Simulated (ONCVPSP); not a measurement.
# Co: generating and testing an ONCV potential

Task: generate the file, and judge it by its errors in other configurations, its logarithmic derivatives, its ghosts and its cutoff.

Method: ONCVPSP 4.0.1.1 (patched build), PBE, scalar-relativistic.

## 1. The atom and the settings

The settings as typed:

| Quantity | Value |
| --- | --- |
| element | cobalt (Co, Z = 27) |
| type | optimised norm-conserving Vanderbilt (ONCV) |
| frozen core | [Ne] |
| valence charge | 17 |
| reference configuration | 3s2 3p6 3d7 4s2 |
| partial waves | 3s+4s: rc 1.10 bohr, ncon 4, nbas 7, qcut 14.1 1/bohr, 2 projectors; 3p: rc 0.80 bohr, ncon 3, nbas 6, qcut 11.5 1/bohr, 3 projectors, debl 2 Ha; 3d: rc 1.75 bohr, ncon 3, nbas 7, qcut 10.8 1/bohr, 2 projectors, debl 3.1 Ha |
| local potential | polynomial inside 0.55 bohr (lpopt 5, dvloc0 6 Ha) |
| core correction | Teter function, fcfact 2.5, rcfact 1 |

An earlier all-electron run gives the scale for the radii.

All-electron outer shells of the reference configuration (PBE, scalar-relativistic, ld1.x):

```
shell  level (eV)  outermost node (bohr)  outermost maximum (bohr)
   2p     -769.94                      –                      0.17
   3s     -102.40                   0.31                      0.66
   3p      -65.64                   0.28                      0.68
   3d       -8.20                      –                      0.66
   4s       -5.47                   0.96                      2.32
   4p       -1.28                   1.05                      3.25
```

## 2. The generation run

Co.dat reads:

```
# ATOM AND REFERENCE CONFIGURATION
# atsym  z   nc   nv     iexc    psfile
  Co 27.00    3    4        4      upf
#
#   n    l    f
    1    0    2.00
    2    0    2.00
    2    1    6.00
    3    0    2.00
    3    1    6.00
    3    2    7.00
    4    0    2.00
#
# PSEUDOPOTENTIAL AND OPTIMIZATION
# lmax
    2
#
#   l,   rc,      ep,       ncon, nbas, qcut
    0    1.10    0.00    4    7   14.10
    1    0.80    0.00    3    6   11.50
    2    1.75    0.00    3    7   10.80
#
# LOCAL POTENTIAL
# lloc, lpopt,  rc(5),   dvloc0
    4    5    0.55    6.00
#
# VANDERBILT-KLEINMAN-BYLANDER PROJECTORs
# l, nproj, debl
    0    2    2.50
    1    3    2.00
    2    2    3.10
#
# MODEL CORE CHARGE
# icmod, fcfact, rcfact
    3    2.50    1.00
#
# LOG DERIVATIVE ANALYSIS
# epsh1, epsh2, depsh
   -5.00    5.00    0.04
#
# OUTPUT GRID
# rlmax, drl
    6.00    0.01
#
# TEST CONFIGURATIONS
# ncnf
    4
# nvcnf
#   n    l    f
    4
    3    0    2.00
    3    1    6.00
    3    2    7.00
    4    0    1.00
#
    4
    3    0    2.00
    3    1    6.00
    3    2    7.00
    4    0    0.00
#
    4
    3    0    2.00
    3    1    6.00
    3    2    6.00
    4    0    0.00
#
    4
    3    0    2.00
    3    1    6.00
    3    2    7.50
    4    0    1.50
#
```

The run is started by

```sh
$ oncvpsp.x < Co.dat > Co.out
```

What the program wrote to Co.out (without the consistency checks and plot data):

```text
ONCVPSP  (Optimized Norm-Conservinng Vanderbilt PSeudopotential)
scalar-relativistic version 4.0.1.1, modified

#   n    l    f        energy (Ha)
    1    0    2.00    -2.7904129E+02
    2    0    2.00    -3.3037771E+01
    2    1    6.00    -2.8294827E+01
    3    0    2.00    -3.7633027E+00
    3    1    6.00    -2.4121014E+00
    3    2    7.00    -3.0149814E-01
    4    0    2.00    -2.0102196E-01

Reference configufation results
  iterations    28
  all-electron total energy (Ha)   -1.39314596D+03

Begin loop to  construct optimized pseudo wave functions
and semi-local pseudopoentials for all angular momenta

Calculating optimized projector #   1

 for l=   0

    Fraction of norm inside rc  0.872264
    Optimizing pswf for qcut=  14.09 a_B^-1,  ecut=  99.20 Ha
    Residual kinetic energy error=  9.44D-08 Ha

    Energy error per electron        Cutoff
         Ha          eV             Ha
         0.01000     0.27211       46.35
         0.00100     0.02721       59.95
         0.00010     0.00272       71.51
         0.00001     0.00027       81.13

Calculating optimized projector #   2

 for l=   0

    Fraction of norm inside rc  0.028805
    Optimizing pswf for qcut=  14.09 a_B^-1,  ecut=  99.20 Ha
    Residual kinetic energy error=  7.41D-09 Ha

    Energy error per electron        Cutoff
         Ha          eV             Ha
         0.01000     0.27211       30.67
         0.00100     0.02721       47.85
         0.00010     0.00272       61.75
         0.00001     0.00027       73.39

WARNING wellstate: negative energy specified for n= 4 l=  1
WARNING scattering state with energy  0.25000000
WARNING will be used for the first projector

   Wellstate for l =  1  n =  4
     eigenvalue =   0.2500
     asymptotic potential =   0.7500
     half-point radius =  3.3222

   Wellstate for l =  1  n =  5
     eigenvalue =   2.2500
     asymptotic potential =   2.7500
     half-point radius =  2.7738

Calculating optimized projector #   1

 for l=   1

    Fraction of norm inside rc  0.539258
    Optimizing pswf for qcut=  11.52 a_B^-1,  ecut=  66.36 Ha
    Residual kinetic energy error=  2.32D-04 Ha

    Energy error per electron        Cutoff
         Ha          eV             Ha
         0.01000     0.27211       27.20
         0.00100     0.02721       50.61
         0.00010     0.00272      111.00
         0.00001     0.00027      252.06

Calculating optimized projector #   2

 for l=   1

    Fraction of norm inside rc  0.040141
    Optimizing pswf for qcut=  11.52 a_B^-1,  ecut=  66.36 Ha
    Residual kinetic energy error=  3.08D-05 Ha

    Energy error per electron        Cutoff
         Ha          eV             Ha
         0.01000     0.27211       21.20
         0.00100     0.02721       29.00
         0.00010     0.00272       55.63
         0.00001     0.00027      103.77

Calculating optimized projector #   3

 for l=   1

    Fraction of norm inside rc  0.038919
    Optimizing pswf for qcut=  11.52 a_B^-1,  ecut=  66.36 Ha
    Residual kinetic energy error=  5.50D-05 Ha

    Energy error per electron        Cutoff
         Ha          eV             Ha
         0.01000     0.27211       23.23
         0.00100     0.02721       31.21
         0.00010     0.00272       60.36
         0.00001     0.00027      133.06

   Wellstate for l =  2  n =  5
     eigenvalue =   2.7985
     asymptotic potential =   3.2985
     half-point radius =  3.0086

Calculating optimized projector #   1

 for l=   2

    Fraction of norm inside rc  0.875032
    Optimizing pswf for qcut=  10.81 a_B^-1,  ecut=  58.42 Ha
    Residual kinetic energy error=  8.90D-08 Ha

    Energy error per electron        Cutoff
         Ha          eV             Ha
         0.01000     0.27211       32.70
         0.00100     0.02721       39.16
         0.00010     0.00272       44.61
         0.00001     0.00027       49.05

Calculating optimized projector #   2

 for l=   2

    Fraction of norm inside rc  0.237495
    Optimizing pswf for qcut=  10.81 a_B^-1,  ecut=  58.42 Ha
    Residual kinetic energy error=  2.07D-07 Ha

    Energy error per electron        Cutoff
         Ha          eV             Ha
         0.01000     0.27211       35.40
         0.00100     0.02721       42.40
         0.00010     0.00272       47.88
         0.00001     0.00027       52.10

Construct Vanderbilt / Kleinmman-Bylander projectors

B matrix Hermiticity error, ll=   0
   1   2    3.6725E-04

  Orthonormal projector coefficients  3.0056E+01  3.2002E+00

B matrix Hermiticity error, ll=   1
   1   2    3.2274E-04
   1   3   -6.1915E-04
   2   3    8.4777E-05

  Orthonormal projector coefficients  9.7317E+01  1.4868E+01  2.2424E+00

B matrix Hermiticity error, ll=   2
   1   2   -2.6844E-04

  Orthonormal projector coefficients -6.9577E+00 -2.9519E+00

Model core correction analysis
  based on d2Exc/dn_idn_j

d2excae - all-electron derivatives

   -4.339375D-02   -4.017488D-02   -2.886895D-02   -1.929596D-03
   -4.017511D-02   -3.846471D-02   -2.849927D-02   -2.298839D-03
   -2.886939D-02   -2.849953D-02   -2.608453D-02   -6.826850D-03
   -1.929424D-03   -2.298500D-03   -6.825291D-03   -3.164991D-02

d2excps - pseudofunction derivatives with no core correction

   -4.533039D-02   -4.280513D-02   -2.912327D-02   -2.223293D-03
   -4.280529D-02   -4.070048D-02   -2.883787D-02   -2.601975D-03
   -2.912355D-02   -2.883801D-02   -2.729123D-02   -6.633206D-03
   -2.223156D-03   -2.601674D-03   -6.631648D-03   -3.161259D-02

rms 2nd derivative error    1.245809E-03

rmatch, rhocmatch    0.4063   41.0680

Teter function model core charge with specified parameters

d2excps - pseudofunction derivatives with core correction

   -4.478451D-02   -4.227066D-02   -2.914533D-02   -2.182380D-03
   -4.227086D-02   -4.024203D-02   -2.887534D-02   -2.561813D-03
   -2.914564D-02   -2.887552D-02   -2.726357D-02   -6.636445D-03
   -2.182242D-03   -2.561510D-03   -6.634887D-03   -3.160943D-02

rms 2nd derivative error    1.001356E-03

Pseudoatom total energy -141.098956

Diagnostic tests using Vanderbilt-Kleinman-Bylander pseudopotentials
  1 or more projectors used as specified by nproj input data

   l    rcore       rmatch      e in        delta e   norm test  slope test

   0   1.1033030   1.1368017  -3.7633027  -0.0000049   1.0001926   1.0001983
   0   1.1033030   1.1368017  -0.2010220   0.0000083   1.0000803   1.0000682

   1   0.8035295   0.8279264  -2.4121014   0.0000107   1.0001828   1.0003292
   1   0.8035295   0.8279264   0.2500000   0.0001632   1.0004746   1.0004746
   1   0.8035295   0.8279264   2.2500000   0.0001136   1.0006030   1.0006030

   2   1.7592895   1.8127053  -0.3014981  -0.0000023   1.0000905   1.0000971
   2   1.7592895   1.8127053   2.7985019   0.0000201   1.0001171   1.0001171

 Testing for bound ghosts
   n   l    E NL Schr. Eq   E Basis Diag.   E Cutoff

   1   0       -3.763308       -3.763266    155.45
   2   0       -0.201014        0.111933    155.45

   2   1       -2.412091       -2.403517    343.17

   3   2       -0.301500       -0.300893     83.59

 Testing for highly-localized positive-energy ghosts
       l    <radius>/rc     E Basis Diag.   E Cutoff

       0        0.674401       18.932373    155.45  WARNING - GHOST(+)

       1        0.367817      233.225945    343.17  WARNING - GHOST(+)

Test configuration 0

   n   l     f        eae           eps        diff
   1   0  2.0000 -279.04129361
   2   0  2.0000  -33.03777093
   2   1  6.0000  -28.29482653
   3   0  2.0000   -3.76330270   -3.76330762   -4.92D-06
   3   1  6.0000   -2.41210144   -2.41209071    1.07D-05
   3   2  7.0000   -0.30149814   -0.30150041   -2.27D-06
   4   0  2.0000   -0.20102196   -0.20101369    8.27D-06

    Total energies and differences
      AE_ref= -1.39314596D+03  AE_tst= -1.39314596D+03  dif=  0.00D+00
      PS_ref= -1.41098956D+02  PS_tst= -1.41098956D+02  dif=  2.53D-12
      PSP excitation error= -2.53D-12

Test configuration 1

   n   l     f        eae           eps        diff
   1   0  2.0000 -279.36759378
   2   0  2.0000  -33.35691557
   2   1  6.0000  -28.61456758
   3   0  2.0000   -4.08745788   -4.08784482   -3.87D-04
   3   1  6.0000   -2.73676600   -2.73698427   -2.18D-04
   3   2  7.0000   -0.62324404   -0.62409811   -8.54D-04
   4   0  1.0000   -0.46903058   -0.46884720    1.83D-04

    Total energies and differences
      AE_ref= -1.39314596D+03  AE_tst= -1.39281409D+03  dif=  3.32D-01
      PS_ref= -1.41098956D+02  PS_tst= -1.40767140D+02  dif=  3.32D-01
      PSP excitation error=  5.21D-05

Test configuration 2

   n   l     f        eae           eps        diff
   1   0  2.0000 -279.74961545
   2   0  2.0000  -33.72818336
   2   1  6.0000  -28.98672406
   3   0  2.0000   -4.46431717   -4.46559585   -1.28D-03
   3   1  6.0000   -3.11384592   -3.11472670   -8.81D-04
   3   2  7.0000   -0.99457889   -0.99682724   -2.25D-03

    Total energies and differences
      AE_ref= -1.39314596D+03  AE_tst= -1.39219723D+03  dif=  9.49D-01
      PS_ref= -1.41098956D+02  PS_tst= -1.40150518D+02  dif=  9.48D-01
      PSP excitation error=  2.87D-04

Test configuration 3

   n   l     f        eae           eps        diff
   1   0  2.0000 -280.48161099
   2   0  2.0000  -34.48219464
   2   1  6.0000  -29.73874515
   3   0  2.0000   -5.17238321   -5.17025906    2.12D-03
   3   1  6.0000   -3.81319088   -3.81131950    1.87D-03
   3   2  6.0000   -1.65982375   -1.65309027    6.73D-03

    Total energies and differences
      AE_ref= -1.39314596D+03  AE_tst= -1.39087905D+03  dif=  2.27D+00
      PS_ref= -1.41098956D+02  PS_tst= -1.38833460D+02  dif=  2.27D+00
      PSP excitation error=  1.41D-03

Test configuration 4

   n   l     f        eae           eps        diff
   1   0  2.0000 -278.94652011
   2   0  2.0000  -32.93115435
   2   1  6.0000  -28.18933915
   3   0  2.0000   -3.66790455   -3.66804805   -1.43D-04
   3   1  6.0000   -2.31946675   -2.31931701    1.50D-04
   3   2  7.5000   -0.22212581   -0.22342234   -1.30D-03
   4   0  1.5000   -0.17973602   -0.17929235    4.44D-04

    Total energies and differences
      AE_ref= -1.39314596D+03  AE_tst= -1.39318126D+03  dif= -3.53D-02
      PS_ref= -1.41098956D+02  PS_tst= -1.41134737D+02  dif= -3.58D-02
      PSP excitation error=  4.81D-04
```

Wall time 5.3 s (1 thread of Neoverse-N1, shared host).

The projector energies used in the p channel were -2.412, 0.250, 2.250 Ha; the program set a typed value aside.

Partial waves on a coarse radial grid (AE all-electron, PS pseudo):

```csv
r (bohr),3s AE,3s PS
0.088,-0.1729,0.0877
0.175,-0.6762,0.2198
0.262,-0.3470,0.4165
0.350,0.2553,0.6632
0.438,0.7736,0.9115
0.525,1.0989,1.1072
0.612,1.2477,1.2199
0.700,1.2646,1.2414
0.788,1.1970,1.1858
0.875,1.0852,1.0817
0.962,0.9548,0.9541
1.050,0.8208,0.8206
1.138,0.6942,0.6941
1.225,0.5813,0.5811
1.312,0.4821,0.4820
1.400,0.3961,0.3961
1.487,0.3243,0.3242
1.575,0.2635,0.2635
1.662,0.2139,0.2138
1.750,0.1725,0.1725
1.838,0.1388,0.1388
1.925,0.1117,0.1117
2.012,0.0898,0.0897
2.100,0.0718,0.0718
2.188,0.0574,0.0573
2.275,0.0459,0.0459
```

Densities times 4π (e/bohr³); a dash where the program caps the true core:

```csv
r (bohr),pseudo valence,true core,model core
0.088,4.219,–,88.43
0.262,21.94,–,25.98
0.438,42.39,24.68,1.421
0.612,44.45,1.398,4.873e-05
0.788,30.23,0.07339,6.887e-05
0.962,15.75,0.003959,2.602e-05
1.138,7.224,0.0002115,6.934e-06
1.312,3.395,1.187e-05,0
1.487,1.766,7.112e-07,0
1.662,1.034,0,0
1.838,0.6624,0,0
2.012,0.457,0,0
2.188,0.3296,0,0
```

## 3. The configuration tests of the same run

Energies count from the reference configuration 3s2 3p6 3d7 4s2; the error is all-electron less pseudo.

```csv
valence configuration,charge,ΔE all-electron (eV),error AE − PS (meV)
3s2 3p6 3d7 4s1,+1,9.031,+1.4
3s2 3p6 3d7 4s0,+2,25.816,+7.8
3s2 3p6 3d6 4s0,+3,61.686,+38
3s2 3p6 3d7.5 4s1.5,0,-0.961,+13
```

## 4. Does it scatter like the atom?

Taken from the files of the generation run. The phase is arctan(r·R′/R) of the radial function R, unwrapped, with energies in Ha. A pole is an energy at which the radial function vanishes at the test radius. The pseudo phase is shifted by a multiple of π to meet the all-electron one at the reference energy. Levels narrower than the energy grid can be missing from the poles. The last column is the largest difference on the grid between −0.5 and +0.5 Ha.

```tsv
channel	radius (bohr)	reference (Ha)	poles AE	poles PS	window around the reference with phases within 0.05 rad (Ha)	largest difference near zero (rad)
s	1.12	-0.20	-2.16	-2.16	the whole range	0.000
p	0.81	-2.41	4.85	4.85	the whole range	0.000
d	1.78	-0.30	-0.01	-0.02	the whole range	0.001
```

Phases (rad) along the scan:

```csv
E (Ha),d AE,d PS,p AE,p PS
-4.96,1.357,1.357,-0.219,-0.219
-4.48,1.344,1.344,-0.418,-0.418
-4.00,1.328,1.327,-0.600,-0.600
-3.52,1.308,1.307,-0.757,-0.757
-3.04,1.282,1.282,-0.888,-0.888
-2.56,1.247,1.247,-0.996,-0.996
-2.08,1.197,1.196,-1.084,-1.084
-1.60,1.112,1.111,-1.157,-1.157
-1.12,0.923,0.922,-1.219,-1.219
-0.64,0.082,0.080,-1.270,-1.270
-0.16,-1.424,-1.424,-1.315,-1.315
0.32,-1.783,-1.784,-1.353,-1.353
0.80,-2.036,-2.038,-1.387,-1.387
1.28,-2.460,-2.463,-1.417,-1.417
1.76,-3.328,-3.331,-1.443,-1.443
2.24,-4.039,-4.039,-1.468,-1.468
2.72,-4.337,-4.337,-1.490,-1.490
3.20,-4.482,-4.482,-1.510,-1.510
3.68,-4.569,-4.569,-1.529,-1.529
4.16,-4.629,-4.630,-1.547,-1.547
4.64,-4.676,-4.677,-1.564,-1.564
```

## 5. Convergence and ghost test

From the same output: the cutoffs (Ha) at which the residual kinetic energy of the hardest occupied pseudo-wave falls to 1 and 0.1 mHa per electron are 60 Ha and 111 Ha.

The program's own ghost test: no bound ghost flagged; GHOST(+) flagged for s at 515.2 eV, p at 6346.4 eV.

Cutoff (Ha) at which the first wave of each channel reaches a given error (Ha per electron):

```csv
error,s,p,d
1.0e-02,46.4,27.2,32.7
3.2e-03,53.5,31.2,36.2
1.0e-03,60.0,50.6,39.2
3.2e-04,66.0,63.2,42.0
1.0e-04,71.5,111.0,44.6
3.2e-05,76.5,176.3,46.9
1.0e-05,81.1,252.1,49.0
```

## 6. What came out

| quantity | value |
| --- | --- |
| cutoffs for 1 and 0.1 mHa per electron, occupied waves | 60 Ha and 111 Ha |
| bound ghosts | none found |
| GHOST(+) flags | s at 515 eV, p at 6346 eV |
| largest test error (AE − PS) | +38 meV, for 3s2 3p6 3d6 4s0 |
| largest phase difference near zero energy, channels read | 0.001 rad |
| rms error of d²Exc/dn², without and with the model core | 1.25 and 1.00 mHa |
| projector energies reset by the program | p: -2.412, 0.250, 2.250 Ha |

**Reading.** By total energies transferability is fair: the largest error is 38 meV on 61.7 eV, for 3s2 3p6 3d6 4s0. That test lies far up in energy; among those under 40 eV, nearer to bonding, the largest error is 13 meV. By its cutoff, 60 Ha for the looser tolerance, it is hard. At the looser tolerance the 3s wave is the slowest; 3p needs 51 Ha. No bound ghost shows below the valence levels. Near zero energy the phases of the channels with partial waves agree within 0.001 rad. The program also flags highly localised states, GHOST(+) (s, p).
